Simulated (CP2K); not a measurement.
# AM1 run of CH6OSn (SMILES O[CH2][SnH3])

What is the energy change on altering one bond length of CH6OSn at AM1? 

The calculation is run with CP2K 2026.2.

5 further runs of the same task are left out: 2 that didn't finish, 3 set aside as unsound or not needed.

## Step 1: The molecule

CH6OSn: 9 atoms, total charge 0, spin state singlet. SMILES: `O[CH2][SnH3]`. The shape comes from GFN2-xTB, which is rough for such elements, and wasn't checked as a minimum. This is one conformer, not always the lowest.

Bond lengths: O1–C2 1.394 Å, C2–Sn3 2.204 Å, O1–H4 0.962 Å, C2–H5 1.087 Å, C2–H6 1.093 Å, Sn3–H7 1.677 Å, Sn3–H8 1.672 Å, Sn3–H9 1.664 Å. Some angles: O1–C2–Sn3 113.3°, O1–C2–H5 106.4°, O1–C2–H6 111.6°, Sn3–C2–H5 108.1°, Sn3–C2–H6 109.2°, C2–O1–H4 109.2°, C2–Sn3–H7 110.2°, C2–Sn3–H8 114.1°, C2–Sn3–H9 112.5°, H5–C2–H6 107.9°.

## Step 2: The energy at AM1

File molecule.xyz:

```xyz
9

O     -1.398290     1.142290    -0.555420
C     -0.029640     0.875810    -0.558380
Sn     0.527970    -0.843950     0.702460
H     -1.859740     0.431100    -1.010090
H      0.456630     1.761680    -0.156740
H      0.347380     0.715160    -1.571860
H     -0.235350    -2.234030     0.157490
H      2.165930    -1.181560     0.713610
H      0.025130    -0.666500     2.278920
```

File run.inp:

```
&GLOBAL
   PROJECT run
   RUN_TYPE ENERGY
   PRINT_LEVEL MEDIUM
&END GLOBAL

&FORCE_EVAL
   METHOD Quickstep
   &DFT
      CHARGE 0
      MULTIPLICITY 1
      # Quickstep
      &QS
         METHOD AM1
         EPS_DEFAULT 1.0E-10
         &SE
            &COULOMB
               CUTOFF [angstrom] 50
               RC_RANGE [angstrom] 0
            &END COULOMB
            &EXCHANGE
               CUTOFF [angstrom] 50
               RC_RANGE [angstrom] 0
            &END EXCHANGE
         &END SE
      &END QS
      # cluster boundary conditions
      &POISSON
         PERIODIC NONE
         POISSON_SOLVER ANALYTIC
      &END POISSON
      &SCF
         SCF_GUESS ATOMIC
         EPS_SCF 1.0E-06
         MAX_SCF 80
         ADDED_MOS 8
         &DIAGONALIZATION
            ALGORITHM STANDARD
         &END DIAGONALIZATION
         &MIXING
            METHOD DIRECT_P_MIXING
            ALPHA 0.4
         &END MIXING
      &END SCF
      &PRINT
         &MOMENTS
            PERIODIC F
            REFERENCE COM
            MAX_MOMENT 1
         &END MOMENTS
         &MO ON
            ENERGIES T
            OCCUPATION_NUMBERS T
            NDIGITS 6
            &EACH
               QS_SCF 0
            &END EACH
            ADD_LAST NUMERIC
         &END MO
         &HIRSHFELD OFF
         &END HIRSHFELD
      &END PRINT
   &END DFT
   &SUBSYS
      &CELL
         ABC [angstrom] 16 16 15.9
         PERIODIC NONE
      &END CELL
      &TOPOLOGY
         COORD_FILE_NAME molecule.xyz
         COORD_FILE_FORMAT XYZ
         &CENTER_COORDINATES
         &END CENTER_COORDINATES
      &END TOPOLOGY
   &END SUBSYS
&END FORCE_EVAL
```

Command:

```sh
$ OMP_NUM_THREADS=1 cp2k.psmp -i run.inp -o run.out
```

Standard output:

```text
CP2K| version string:                                       CP2K version 2026.2
[...]
 GLOBAL| Method name                                                        CP2K
[...]
 GLOBAL| Run type                                                         ENERGY
[...]
                             - Atoms:                                          9
[...]
                             - Spherical basis functions:                     18
[...]
 Number of electrons:                                                         20
[...]
     1 P_Mix/Diag. 0.40E+00    0.0     0.81350647       -17.8416229805 -1.78E+01
[...]
    15 DIIS/Diag.  0.37E-06    0.0     0.00000097       -22.5245902742 -3.86E-11
  *** SCF run converged in    15 steps ***
  Core-core repulsion energy [eV]:                            976.23291442584423
  Core Hamiltonian energy [eV]:                              -959.95647357538633
  Two-electron integral energy [eV]:                        -1258.40342602550072
  Electronic energy [eV]:                                   -1589.15818658813669
  Total energy [eV]:                                         -612.92527216229257
  Atomic reference energy [eV]:                               612.66287002456318
  Heat of formation [kcal/mol]:                                -6.05113752772962
[...]
 SE_DIPOLE| Moment [Debye]         -0.68294203       0.68414586       0.82826180
 SE_DIPOLE| Derivative [a.u.]       0.00000000       0.00000000       0.00000000
 ENERGY| Total FORCE_EVAL ( QS ) energy [hartree]            -22.524590274177278
[...]
```

Run time: 1.2 s. Hardware: 1 thread of AMD EPYC 7R43 (Zen 3), shared host; peak memory 0.18 GiB.

## Step 3: The distorted shape

File molecule.xyz:

```xyz
9

O     -1.096592     1.035822    -1.501277
C      0.272058     0.769342    -1.504237
Sn     0.829668    -0.950418    -0.243397
H     -1.558042     0.324632    -1.955947
H      0.758328     1.655212    -1.102597
H      0.649078     0.608692    -2.517717
H      0.066348    -2.340498    -0.788367
H      2.467628    -1.288028    -0.232247
H      0.025130    -0.666500     2.278920
```

File calc.inp:

```
&GLOBAL
  PROJECT calc
  RUN_TYPE ENERGY
  PRINT_LEVEL MEDIUM
&END GLOBAL

&FORCE_EVAL
  METHOD Quickstep
  &DFT
    &QS
      METHOD AM1
      EPS_DEFAULT 1.0E-10
      &SE
        &COULOMB
          CUTOFF [angstrom] 50
          RC_RANGE [angstrom] 0
        &END COULOMB
        &EXCHANGE
          CUTOFF [angstrom] 50
          RC_RANGE [angstrom] 0
        &END EXCHANGE
      &END SE
    &END QS
    &POISSON
      PERIODIC NONE
      POISSON_SOLVER ANALYTIC
    &END POISSON
    &SCF
      SCF_GUESS ATOMIC
      EPS_SCF 1.0E-06
      MAX_SCF 80
      ADDED_MOS 8
      &DIAGONALIZATION
        ALGORITHM STANDARD
      &END DIAGONALIZATION
      &MIXING
        METHOD DIRECT_P_MIXING
        ALPHA 0.4
      &END MIXING
    &END SCF
    &PRINT
      &MOMENTS
        PERIODIC F
        REFERENCE COM
        MAX_MOMENT 1
      &END MOMENTS
      &MO ON
        ENERGIES T
        OCCUPATION_NUMBERS T
        NDIGITS 6
        &EACH
          QS_SCF 0
        &END EACH
        ADD_LAST NUMERIC
      &END MO
      &HIRSHFELD OFF
      &END HIRSHFELD
    &END PRINT
  &END DFT
  &SUBSYS
    &CELL
      ABC 16 16 16.8
      PERIODIC NONE
    &END CELL
    &TOPOLOGY
      COORD_FILE_NAME molecule.xyz
      COORD_FILE_FORMAT XYZ
      &CENTER_COORDINATES
      &END CENTER_COORDINATES
    &END TOPOLOGY
  &END SUBSYS
&END FORCE_EVAL
```

Command:

```sh
$ OMP_NUM_THREADS=1 cp2k.psmp calc.inp > calc.out
```

Standard output:

```text
CP2K| version string:                                       CP2K version 2026.2
[...]
 GLOBAL| Method name                                                        CP2K
[...]
 GLOBAL| Run type                                                         ENERGY
[...]
                             - Atoms:                                          9
[...]
                             - Spherical basis functions:                     18
[...]
 Number of electrons:                                                         20
[...]
     1 P_Mix/Diag. 0.40E+00    0.0     0.81748424       -17.8948453351 -1.79E+01
[...]
    16 DIIS/Diag.  0.14E-06    0.0     0.00000021       -22.4171940897 -3.10E-12
  *** SCF run converged in    16 steps ***
  Core-core repulsion energy [eV]:                            956.75643536687915
  Core Hamiltonian energy [eV]:                              -959.46092197052258
  Two-electron integral energy [eV]:                        -1214.59677351863343
  Electronic energy [eV]:                                   -1566.75930872983918
  Total energy [eV]:                                         -610.00287336296014
  Atomic reference energy [eV]:                               612.66287002456318
  Heat of formation [kcal/mol]:                                61.34098510762470
[...]
 SE_DIPOLE| Moment [Debye]         -0.64608886       0.68487183       0.78502479
 SE_DIPOLE| Derivative [a.u.]       0.00000000       0.00000000       0.00000000
 ENERGY| Total FORCE_EVAL ( QS ) energy [hartree]            -22.417194089744406
[...]
```

It took 1.2 s on 1 thread of AMD EPYC 7R43 (Zen 3), shared host; peak memory 0.18 GiB.

## Step 4: Outcome

At AM1:

| quantity | value |
| --- | --- |
| first shape: total energy | -22.52459 Eh |
| first shape: dipole moment | 1.27 D |
| first shape: HOMO energy | -9.92 eV |
| first shape: LUMO energy | -0.18 eV |
| first shape: HOMO–LUMO gap | 9.74 eV |
| first shape: heat of formation | -6.1 kcal/mol |
| distorted shape: total energy | -22.41719 Eh |
| distorted shape: dipole moment | 1.23 D |
| distorted shape: HOMO energy | -8.88 eV |
| distorted shape: LUMO energy | -1.31 eV |
| distorted shape: HOMO–LUMO gap | 7.58 eV |
| distorted shape: heat of formation | 61.3 kcal/mol |
| energy change with the Sn3–H9 bond stretched from 1.664 to 2.663 Å | 2.922 eV |

**Reading.** One bond (distorted shape) is far stretched, which a spin-restricted single reference describes badly. With the Sn3–H9 bond stretched from 1.664 to 2.663 Å the energy rises by 2.92 eV (282 kJ/mol). The first shape isn't relaxed at this level, so the change isn't measured from a minimum. A restricted reference can't describe the breaking bond well at this length.
